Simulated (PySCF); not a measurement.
# CH₂ClF₃Si: core binding energies at several levels of theory, part 2 of 3

PySCF 2.14.0. Atoms count from 0. The steps go on from the part before.

## (5) Core holes by ΔSCF: PBE, X2C

The job: settings as JSON, then the geometry in Å.

```
{"job": {"kind": "xps", "xc": "PBE"}, "charge": 0, "multiplicity": 1}
F      1.369473     0.039267    -1.354955
C      0.974716    -0.119022    -0.087184
F      1.623110     0.783078     0.656259
F      1.378694    -1.337021     0.311559
Si    -0.940892     0.002511     0.115230
Cl    -1.543102     1.859491    -0.517181
H     -1.552223    -1.055048    -0.727621
H     -1.248572    -0.168748     1.557046
```

With the program's defaults for keys left out, this is: delta-SCF UKS PBE, pcX-2 on the ionised atom, pcseg-1 elsewhere, spin-free X2C.

The log of the run:

```text
ground state, core basis on atom 0 (F), 133 functions
  cycle   1  E = -1089.85760686  |g| = 7.94e-01
  cycle   2  E = -1089.53285581  |g| = 1.62e+00
  cycle   3  E = -1089.96542230  |g| = 5.91e-02
  cycle   4  E = -1089.96574542  |g| = 5.27e-02
  cycle   5  E = -1089.96617390  |g| = 1.27e-02
  cycle   6  E = -1089.96619748  |g| = 3.31e-03
  cycle   7  E = -1089.96620244  |g| = 5.56e-04
  cycle   8  E = -1089.96620307  |g| = 1.86e-04
  E(ground) = -1089.96620388 Eh
hole in F 1s of atom 0
  cycle   1  E = -1063.60250182  |g| = 2.61e+00
  cycle   2  E = -1062.29970485  |g| = 2.74e+00
  cycle   3  E = -1064.09301539  |g| = 8.93e-01
  cycle   4  E = -1064.38464447  |g| = 5.71e-01
  cycle   5  E = -1064.49307930  |g| = 1.76e-01
  cycle   6  E = -1064.50277360  |g| = 5.81e-02
  cycle   7  E = -1064.50391063  |g| = 1.55e-02
  cycle   8  E = -1064.50403107  |g| = 5.34e-03
  cycle   9  E = -1064.50403942  |g| = 2.11e-03
  cycle  10  E = -1064.50404028  |g| = 3.74e-04
  E(ion) = -1064.50404077 Eh   <S^2> = 0.7546   hole on atom = 1.000   binding energy = 692.861 eV
ground state, core basis on atom 1 (C), 133 functions
  cycle   1  E = -1089.92650142  |g| = 1.14e-01
  cycle   2  E = -1089.92297377  |g| = 1.71e-01
  cycle   3  E = -1089.92765815  |g| = 2.66e-02
  cycle   4  E = -1089.92776044  |g| = 9.52e-03
  cycle   5  E = -1089.92777738  |g| = 1.02e-03
  cycle   6  E = -1089.92777618  |g| = 3.20e-04
  E(ground) = -1089.92774567 Eh
hole in C 1s of atom 1
  cycle   1  E = -1078.48679680  |g| = 1.52e+00
  cycle   2  E = -1070.08223243  |g| = 3.68e+00
  cycle   3  E = -1078.56606200  |g| = 8.83e-01
  cycle   4  E = -1078.92573510  |g| = 5.47e-01
  cycle   5  E = -1079.00393724  |g| = 2.68e-01
  cycle   6  E = -1079.02197145  |g| = 1.27e-01
  cycle   7  E = -1079.02772253  |g| = 2.45e-02
  cycle   8  E = -1079.02788923  |g| = 9.07e-03
  cycle   9  E = -1079.02794095  |g| = 2.78e-03
  cycle  10  E = -1079.02794492  |g| = 4.84e-04
  E(ion) = -1079.02792056 Eh   <S^2> = 0.7624   hole on atom = 1.000   binding energy = 296.599 eV
ground state, core basis on atom 4 (Si), 144 functions
  cycle   1  E = -1089.98460261  |g| = 2.69e-01
  cycle   2  E = -1089.98444089  |g| = 5.68e-02
  cycle   3  E = -1089.98417403  |g| = 5.94e-02
  cycle   4  E = -1089.98496387  |g| = 9.52e-03
  cycle   5  E = -1089.98498120  |g| = 2.64e-03
  cycle   6  E = -1089.98498293  |g| = 4.30e-04
  E(ground) = -1089.98511288 Eh
hole in Si 1s of atom 4
  cycle   1  E = -1021.09815130  |g| = 4.42e+00
  cycle   2  E = -1020.63779310  |g| = 2.53e+00
  cycle   3  E = -1021.32809023  |g| = 1.19e+00
  cycle   4  E = -1022.06395071  |g| = 5.02e-01
  cycle   5  E = -1022.16371668  |g| = 2.04e-01
  cycle   6  E = -1022.17926900  |g| = 6.35e-02
  cycle   7  E = -1022.18068821  |g| = 2.01e-02
  cycle   8  E = -1022.18088090  |g| = 7.26e-03
  cycle   9  E = -1022.18090085  |g| = 1.79e-03
  cycle  10  E = -1022.18090063  |g| = 7.22e-04
  cycle  11  E = -1022.18090053  |g| = 1.38e-04
  E(ion) = -1022.18103708 Eh   <S^2> = 0.7515   hole on atom = 1.000   binding energy = 1845.043 eV
hole in Si 2p of atom 4
  cycle   1  E = -1085.68468266  |g| = 1.23e+00
  cycle   2  E = -1085.17906657  |g| = 1.46e+00
  cycle   3  E = -1085.87338401  |g| = 4.92e-01
  cycle   4  E = -1086.00226348  |g| = 1.45e-01
  cycle   5  E = -1086.00824683  |g| = 8.25e-02
  cycle   6  E = -1086.01119453  |g| = 1.68e-02
  cycle   7  E = -1086.01131218  |g| = 5.59e-03
  cycle   8  E = -1086.01132432  |g| = 1.53e-03
  cycle   9  E = -1086.01132575  |g| = 8.19e-04
  cycle  10  E = -1086.01132533  |g| = 1.13e-04
  E(ion) = -1086.01146029 Eh   <S^2> = 0.7519   hole on atom = 1.002   binding energy = 108.129 eV
  2p3/2 = 107.855 eV   2p1/2 = 108.483 eV
ground state, core basis on atom 5 (Cl), 144 functions
  cycle   1  E = -1090.10320473  |g| = 4.13e-01
  cycle   2  E = -1090.10324303  |g| = 5.19e-02
  cycle   3  E = -1090.10311960  |g| = 4.60e-02
  cycle   4  E = -1090.10361300  |g| = 9.46e-03
  cycle   5  E = -1090.10362941  |g| = 2.88e-03
  cycle   6  E = -1090.10363221  |g| = 5.85e-04
  cycle   7  E = -1090.10363010  |g| = 1.51e-04
  E(ground) = -1090.10361264 Eh
hole in Cl 1s of atom 5
  cycle   1  E = -985.04433198  |g| = 5.56e+00
  cycle   2  E = -985.31735924  |g| = 2.39e+00
  cycle   3  E = -985.87130648  |g| = 9.94e-01
  cycle   4  E = -986.21495909  |g| = 4.73e-01
  cycle   5  E = -986.27437337  |g| = 2.62e-01
  cycle   6  E = -986.29752730  |g| = 3.00e-02
  cycle   7  E = -986.29781468  |g| = 1.35e-02
  cycle   8  E = -986.29789496  |g| = 1.55e-03
  cycle   9  E = -986.29789664  |g| = 6.48e-04
  cycle  10  E = -986.29789635  |g| = 2.15e-04
  E(ion) = -986.29779334 Eh   <S^2> = 0.7509   hole on atom = 1.000   binding energy = 2824.700 eV
hole in Cl 2p of atom 5
  cycle   1  E = -1082.06265408  |g| = 1.67e+00
  cycle   2  E = -1081.94032141  |g| = 1.40e+00
  cycle   3  E = -1082.46130543  |g| = 3.66e-01
  cycle   4  E = -1082.50540547  |g| = 2.36e-01
  cycle   5  E = -1082.52148153  |g| = 7.89e-02
  cycle   6  E = -1082.52393683  |g| = 1.63e-02
  cycle   7  E = -1082.52405661  |g| = 2.41e-03
  cycle   8  E = -1082.52406028  |g| = 7.86e-04
  cycle   9  E = -1082.52405869  |g| = 2.15e-04
  E(ion) = -1082.52392855 Eh   <S^2> = 0.7514   hole on atom = 1.001   binding energy = 206.254 eV
  2p3/2 = 205.578 eV   2p1/2 = 207.239 eV
```

Run time: 17 s. Hardware: 1 thread of Arm Neoverse V1, shared host; peak memory 0.55 GiB.

The holes in one table. −ε is the ground-state orbital energy:

```csv
hole,stands for,environment,ΔSCF (eV; 2p as the shell's mean),−ε (eV),⟨S²⟩
F1s on F0,"F0, F2, F3",fluorine of a CF3 group,692.86,661.8,0.755
C1s on C1,C1,CF3 carbon,296.60,275.5,0.762
Si1s on Si4,Si4,"silicon bonded to C, Cl, 2 H",1845.04,1785.2,0.751
Si2p on Si4,Si4,"silicon bonded to C, Cl, 2 H",108.06,95.7,0.752
Cl1s on Cl5,Cl5,chlorine bonded to Si,2824.70,2748.9,0.751
Cl2p on Cl5,Cl5,chlorine bonded to Si,206.13,190.7,0.751
```

Each hole run stands for the others of its class of like atoms.

With the spin-orbit splitting: Si4 2p3/2 107.85, 2p1/2 108.48 eV; Cl5 2p3/2 205.58, 2p1/2 207.24 eV. The table gives each 2p level as the mean over the whole 2p shell (two parts 2p3/2, one part 2p1/2), which differs a little from the single hole in the log.

## (6) X-ray photoelectron lines: HF, X2C

The job, as its differences from that of step 5:

```diff
@@ -1,2 +1,2 @@
-{"job": {"kind": "xps", "xc": "PBE"}, "charge": 0, "multiplicity": 1}
+{"job": {"kind": "xps", "xc": "HF"}, "charge": 0, "multiplicity": 1}
 F      1.369473     0.039267    -1.354955
```

Level: delta-SCF UKS HF, pcX-2 on the ionised atom, pcseg-1 elsewhere, spin-free X2C.

The log of the run:

```text
ground state, core basis on atom 0 (F), 133 functions
  cycle   1  E = -1087.63540878  |g| = 9.15e-01
  cycle   2  E = -1087.76959667  |g| = 5.62e-01
  cycle   3  E = -1087.82281596  |g| = 6.49e-02
  cycle   4  E = -1087.82431353  |g| = 2.15e-02
  cycle   5  E = -1087.82448613  |g| = 3.82e-03
  cycle   6  E = -1087.82449447  |g| = 9.21e-04
  cycle   7  E = -1087.82449491  |g| = 2.63e-04
  E(ground) = -1087.82449491 Eh
hole in F 1s of atom 0
  cycle   1  E = -1061.45319085  |g| = 2.56e+00
  cycle   2  E = -1062.11334967  |g| = 1.17e+00
  cycle   3  E = -1062.33578373  |g| = 9.39e-02
  cycle   4  E = -1062.33801515  |g| = 2.90e-02
  cycle   5  E = -1062.33833810  |g| = 1.25e-02
  cycle   6  E = -1062.33844396  |g| = 3.92e-03
  cycle   7  E = -1062.33845731  |g| = 1.31e-03
  cycle   8  E = -1062.33845942  |g| = 5.62e-04
  cycle   9  E = -1062.33846003  |g| = 2.11e-04
  E(ion) = -1062.33846003 Eh   <S^2> = 0.7619   hole on atom = 1.000   binding energy = 693.510 eV
ground state, core basis on atom 1 (C), 133 functions
  cycle   1  E = -1087.78574048  |g| = 7.08e-02
  cycle   2  E = -1087.78625601  |g| = 4.00e-02
  cycle   3  E = -1087.78649269  |g| = 4.05e-03
  cycle   4  E = -1087.78649652  |g| = 6.33e-04
  cycle   5  E = -1087.78649672  |g| = 2.60e-04
  E(ground) = -1087.78649672 Eh
hole in C 1s of atom 1
  cycle   1  E = -1076.28034333  |g| = 1.48e+00
  cycle   2  E = -1076.56129691  |g| = 9.17e-01
  cycle   3  E = -1076.79990575  |g| = 1.96e-01
  cycle   4  E = -1076.81329519  |g| = 4.56e-02
  cycle   5  E = -1076.81459483  |g| = 2.12e-02
  cycle   6  E = -1076.81535319  |g| = 1.37e-02
  cycle   7  E = -1076.81593871  |g| = 6.34e-03
  cycle   8  E = -1076.81607527  |g| = 1.74e-03
  cycle   9  E = -1076.81607996  |g| = 8.85e-04
  cycle  10  E = -1076.81608098  |g| = 3.84e-04
  E(ion) = -1076.81608098 Eh   <S^2> = 0.8088   hole on atom = 1.000   binding energy = 298.520 eV
ground state, core basis on atom 4 (Si), 144 functions
  cycle   1  E = -1087.84006848  |g| = 7.48e-02
  cycle   2  E = -1087.84033825  |g| = 9.61e-03
  cycle   3  E = -1087.84035602  |g| = 2.98e-03
  cycle   4  E = -1087.84035839  |g| = 8.10e-04
  cycle   5  E = -1087.84035871  |g| = 2.55e-04
  E(ground) = -1087.84035871 Eh
hole in Si 1s of atom 4
  cycle   1  E = -1018.81575436  |g| = 4.32e+00
  cycle   2  E = -1019.73884556  |g| = 1.03e+00
  cycle   3  E = -1019.85414009  |g| = 1.24e-01
  cycle   4  E = -1019.86013061  |g| = 3.93e-02
  cycle   5  E = -1019.86090432  |g| = 8.21e-03
  cycle   6  E = -1019.86096717  |g| = 4.12e-03
  cycle   7  E = -1019.86099126  |g| = 1.91e-03
  cycle   8  E = -1019.86100142  |g| = 8.65e-04
  cycle   9  E = -1019.86100389  |g| = 3.49e-04
  E(ion) = -1019.86100389 Eh   <S^2> = 0.7551   hole on atom = 1.000   binding energy = 1849.812 eV
hole in Si 2p of atom 4
  cycle   1  E = -1083.52967311  |g| = 1.21e+00
  cycle   2  E = -1083.80066434  |g| = 4.26e-01
  cycle   3  E = -1083.84269376  |g| = 5.52e-02
  cycle   4  E = -1083.84423860  |g| = 2.10e-02
  cycle   5  E = -1083.84455721  |g| = 7.96e-03
  cycle   6  E = -1083.84464974  |g| = 4.66e-03
  cycle   7  E = -1083.84470123  |g| = 2.12e-03
  cycle   8  E = -1083.84471578  |g| = 7.68e-04
  cycle   9  E = -1083.84471752  |g| = 2.16e-04
  E(ion) = -1083.84471752 Eh   <S^2> = 0.7626   hole on atom = 1.002   binding energy = 108.727 eV
  2p3/2 = 108.510 eV   2p1/2 = 109.104 eV
ground state, core basis on atom 5 (Cl), 144 functions
  cycle   1  E = -1087.95456244  |g| = 1.15e-01
  cycle   2  E = -1087.95477730  |g| = 9.32e-03
  cycle   3  E = -1087.95478754  |g| = 2.25e-03
  cycle   4  E = -1087.95478883  |g| = 6.62e-04
  cycle   5  E = -1087.95478911  |g| = 2.28e-04
  E(ground) = -1087.95478911 Eh
hole in Cl 1s of atom 5
  cycle   1  E = -982.72560811  |g| = 5.42e+00
  cycle   2  E = -983.82734714  |g| = 1.14e+00
  cycle   3  E = -983.93786745  |g| = 1.00e-01
  cycle   4  E = -983.93956636  |g| = 1.33e-02
  cycle   5  E = -983.93962789  |g| = 4.44e-03
  cycle   6  E = -983.93963848  |g| = 1.76e-03
  cycle   7  E = -983.93964109  |g| = 5.85e-04
  cycle   8  E = -983.93964154  |g| = 1.77e-04
  E(ion) = -983.93964154 Eh   <S^2> = 0.7526   hole on atom = 1.000   binding energy = 2830.396 eV
hole in Cl 2p of atom 5
  cycle   1  E = -1079.90652074  |g| = 1.63e+00
  cycle   2  E = -1080.30905507  |g| = 5.50e-01
  cycle   3  E = -1080.35261684  |g| = 2.77e-02
  cycle   4  E = -1080.35303977  |g| = 1.01e-02
  cycle   5  E = -1080.35312066  |g| = 5.21e-03
  cycle   6  E = -1080.35314741  |g| = 2.14e-03
  cycle   7  E = -1080.35315387  |g| = 6.88e-04
  cycle   8  E = -1080.35315456  |g| = 2.64e-04
  E(ion) = -1080.35315456 Eh   <S^2> = 0.7583   hole on atom = 1.001   binding energy = 206.851 eV
  2p3/2 = 206.296 eV   2p1/2 = 207.902 eV
```

It took 23 s on 1 thread of Arm Neoverse V1, shared host; peak memory 0.55 GiB.

Binding energies by hole, beside the orbital energy of the ground state; the difference holds orbital relaxation and, for a density functional, its self-interaction error:

```csv
hole,stands for,environment,ΔSCF (eV; 2p as the shell's mean),−ε (eV),⟨S²⟩
F1s on F0,"F0, F2, F3",fluorine of a CF3 group,693.51,717.6,0.762
C1s on C1,C1,CF3 carbon,298.52,313.1,0.809
Si1s on Si4,Si4,"silicon bonded to C, Cl, 2 H",1849.81,1878.3,0.755
Si2p on Si4,Si4,"silicon bonded to C, Cl, 2 H",108.71,117.3,0.763
Cl1s on Cl5,Cl5,chlorine bonded to Si,2830.40,2863.4,0.753
Cl2p on Cl5,Cl5,chlorine bonded to Si,206.83,219.0,0.758
```

Each hole run stands for the others of its class of like atoms.

With the spin-orbit splitting: Si4 2p3/2 108.51, 2p1/2 109.10 eV; Cl5 2p3/2 206.30, 2p1/2 207.90 eV. The table gives each 2p level as the mean over the whole 2p shell (two parts 2p3/2, one part 2p1/2), which differs a little from the single hole in the log.

## (7) Core holes by ΔSCF: SCAN, X2C

The job, as its differences from that of step 6:

```diff
@@ -1,2 +1,2 @@
-{"job": {"kind": "xps", "xc": "HF"}, "charge": 0, "multiplicity": 1}
+{"job": {"kind": "xps", "basis": "pcX-1"}, "charge": 0, "multiplicity": 1}
 F      1.369473     0.039267    -1.354955
```

Level: delta-SCF UKS SCAN, pcX-1 on the ionised atom, pcseg-1 elsewhere, spin-free X2C.

The log of the run:

```text
ground state, core basis on atom 0 (F), 112 functions
  cycle   1  E = -1090.41145797  |g| = 8.21e-01
  cycle   2  E = -1090.17655892  |g| = 1.46e+00
  cycle   3  E = -1090.52172955  |g| = 5.61e-02
  cycle   4  E = -1090.52220700  |g| = 3.55e-02
  cycle   5  E = -1090.52243400  |g| = 1.10e-02
  cycle   6  E = -1090.52244892  |g| = 3.69e-03
  cycle   7  E = -1090.52245536  |g| = 8.73e-04
  cycle   8  E = -1090.52245586  |g| = 2.31e-04
  E(ground) = -1090.55065025 Eh
hole in F 1s of atom 0
  cycle   1  E = -1064.12850833  |g| = 2.57e+00
  cycle   2  E = -1063.82559428  |g| = 2.23e+00
  cycle   3  E = -1064.85978428  |g| = 6.26e-01
  cycle   4  E = -1064.93051486  |g| = 4.58e-01
  cycle   5  E = -1064.99911583  |g| = 4.08e-02
  cycle   6  E = -1064.99966917  |g| = 1.16e-02
  cycle   7  E = -1064.99973930  |g| = 3.40e-03
  cycle   8  E = -1064.99974095  |g| = 1.95e-03
  cycle   9  E = -1064.99974278  |g| = 7.79e-04
  cycle  10  E = -1064.99974476  |g| = 1.39e-04
  E(ion) = -1065.03463569 Eh   <S^2> = 0.7569   hole on atom = 1.000   binding energy = 694.326 eV
ground state, core basis on atom 1 (C), 112 functions
  cycle   1  E = -1090.52070290  |g| = 3.86e-02
  cycle   2  E = -1090.52048207  |g| = 4.96e-02
  cycle   3  E = -1090.52093906  |g| = 1.00e-02
  cycle   4  E = -1090.52095159  |g| = 3.96e-03
  cycle   5  E = -1090.52095592  |g| = 5.61e-04
  cycle   6  E = -1090.52095538  |g| = 2.00e-04
  E(ground) = -1090.54697717 Eh
hole in C 1s of atom 1
  cycle   1  E = -1079.02780681  |g| = 1.50e+00
  cycle   2  E = -1071.16599548  |g| = 3.45e+00
  cycle   3  E = -1079.14724062  |g| = 8.47e-01
  cycle   4  E = -1079.48915999  |g| = 4.84e-01
  cycle   5  E = -1079.55210925  |g| = 2.32e-01
  cycle   6  E = -1079.56569917  |g| = 1.00e-01
  cycle   7  E = -1079.56937960  |g| = 2.12e-02
  cycle   8  E = -1079.56952055  |g| = 7.85e-03
  cycle   9  E = -1079.56956173  |g| = 2.80e-03
  cycle  10  E = -1079.56956505  |g| = 1.13e-03
  cycle  11  E = -1079.56956788  |g| = 3.72e-04
  E(ion) = -1079.59843911 Eh   <S^2> = 0.7721   hole on atom = 1.000   binding energy = 297.925 eV
ground state, core basis on atom 4 (Si), 124 functions
  cycle   1  E = -1090.61879853  |g| = 1.83e-01
  cycle   2  E = -1090.61861996  |g| = 5.60e-02
  cycle   3  E = -1090.61849672  |g| = 6.05e-02
  cycle   4  E = -1090.61923912  |g| = 1.01e-02
  cycle   5  E = -1090.61925241  |g| = 2.75e-03
  cycle   6  E = -1090.61925317  |g| = 2.48e-04
  E(ground) = -1090.60379821 Eh
hole in Si 1s of atom 4
  cycle   1  E = -1021.62203326  |g| = 4.35e+00
  cycle   2  E = -1021.60290997  |g| = 2.19e+00
  cycle   3  E = -1022.14401010  |g| = 9.48e-01
  cycle   4  E = -1022.61489916  |g| = 3.59e-01
  cycle   5  E = -1022.66898594  |g| = 1.23e-01
  cycle   6  E = -1022.67422507  |g| = 4.45e-02
  cycle   7  E = -1022.67499700  |g| = 1.33e-02
  cycle   8  E = -1022.67507678  |g| = 5.20e-03
  cycle   9  E = -1022.67508571  |g| = 1.76e-03
  cycle  10  E = -1022.67508691  |g| = 6.33e-04
  cycle  11  E = -1022.67508804  |g| = 1.77e-04
  E(ion) = -1022.66773380 Eh   <S^2> = 0.7524   hole on atom = 1.000   binding energy = 1848.634 eV
hole in Si 2p of atom 4
  cycle   1  E = -1086.27844394  |g| = 1.23e+00
  cycle   2  E = -1086.03152160  |g| = 1.20e+00
  cycle   3  E = -1086.50372331  |g| = 4.04e-01
  cycle   4  E = -1086.59187989  |g| = 1.06e-01
  cycle   5  E = -1086.59511619  |g| = 5.58e-02
  cycle   6  E = -1086.59646684  |g| = 1.10e-02
  cycle   7  E = -1086.59651449  |g| = 4.59e-03
  cycle   8  E = -1086.59652325  |g| = 1.61e-03
  cycle   9  E = -1086.59652374  |g| = 6.43e-04
  cycle  10  E = -1086.59652459  |g| = 1.17e-04
  E(ion) = -1086.59239770 Eh   <S^2> = 0.7519   hole on atom = 1.002   binding energy = 109.156 eV
  2p3/2 = 108.890 eV   2p1/2 = 109.514 eV
ground state, core basis on atom 5 (Cl), 124 functions
  cycle   1  E = -1090.70486533  |g| = 3.14e-01
  cycle   2  E = -1090.70477691  |g| = 5.34e-02
  cycle   3  E = -1090.70439888  |g| = 6.81e-02
  cycle   4  E = -1090.70555892  |g| = 8.47e-03
  cycle   5  E = -1090.70557137  |g| = 3.90e-03
  cycle   6  E = -1090.70557236  |g| = 6.45e-04
  cycle   7  E = -1090.70557421  |g| = 1.74e-04
  E(ground) = -1090.71616770 Eh
hole in Cl 1s of atom 5
  cycle   1  E = -985.48318237  |g| = 5.47e+00
  cycle   2  E = -986.13149120  |g| = 2.05e+00
  cycle   3  E = -986.56109172  |g| = 6.35e-01
  cycle   4  E = -986.68359184  |g| = 3.18e-01
  cycle   5  E = -986.71478991  |g| = 1.32e-01
  cycle   6  E = -986.72036853  |g| = 2.19e-02
  cycle   7  E = -986.72049521  |g| = 1.09e-02
  cycle   8  E = -986.72054446  |g| = 2.32e-03
  cycle   9  E = -986.72054960  |g| = 8.55e-04
  cycle  10  E = -986.72054937  |g| = 3.07e-04
  E(ion) = -986.74048132 Eh   <S^2> = 0.7521   hole on atom = 1.000   binding energy = 2829.323 eV
hole in Cl 2p of atom 5
  cycle   1  E = -1082.61762971  |g| = 1.70e+00
  cycle   2  E = -1082.73833606  |g| = 1.14e+00
  cycle   3  E = -1083.05056051  |g| = 2.23e-01
  cycle   4  E = -1083.06172117  |g| = 1.78e-01
  cycle   5  E = -1083.07185699  |g| = 3.92e-02
  cycle   6  E = -1083.07244177  |g| = 9.05e-03
  cycle   7  E = -1083.07247577  |g| = 2.47e-03
  cycle   8  E = -1083.07248045  |g| = 4.76e-04
  E(ion) = -1083.09369359 Eh   <S^2> = 0.7516   hole on atom = 1.001   binding energy = 207.418 eV
  2p3/2 = 206.819 eV   2p1/2 = 208.461 eV
```

Run time: 20 s. Hardware: 1 thread of Arm Neoverse V1, shared host; peak memory 0.55 GiB.

The holes in one table. −ε is the ground-state orbital energy:

```csv
hole,stands for,environment,ΔSCF (eV; 2p as the shell's mean),−ε (eV),⟨S²⟩
F1s on F0,"F0, F2, F3",fluorine of a CF3 group,694.33,667.7,0.757
C1s on C1,C1,CF3 carbon,297.92,280.4,0.772
Si1s on Si4,Si4,"silicon bonded to C, Cl, 2 H",1848.63,1795.3,0.752
Si2p on Si4,Si4,"silicon bonded to C, Cl, 2 H",109.10,98.1,0.752
Cl1s on Cl5,Cl5,chlorine bonded to Si,2829.32,2764.3,0.752
Cl2p on Cl5,Cl5,chlorine bonded to Si,207.37,194.1,0.752
```

Each hole run stands for the others of its class of like atoms.

With the spin-orbit splitting: Si4 2p3/2 108.89, 2p1/2 109.51 eV; Cl5 2p3/2 206.82, 2p1/2 208.46 eV. The table gives each 2p level as the mean over the whole 2p shell (two parts 2p3/2, one part 2p1/2), which differs a little from the single hole in the log.

[end of part 2 of 3]
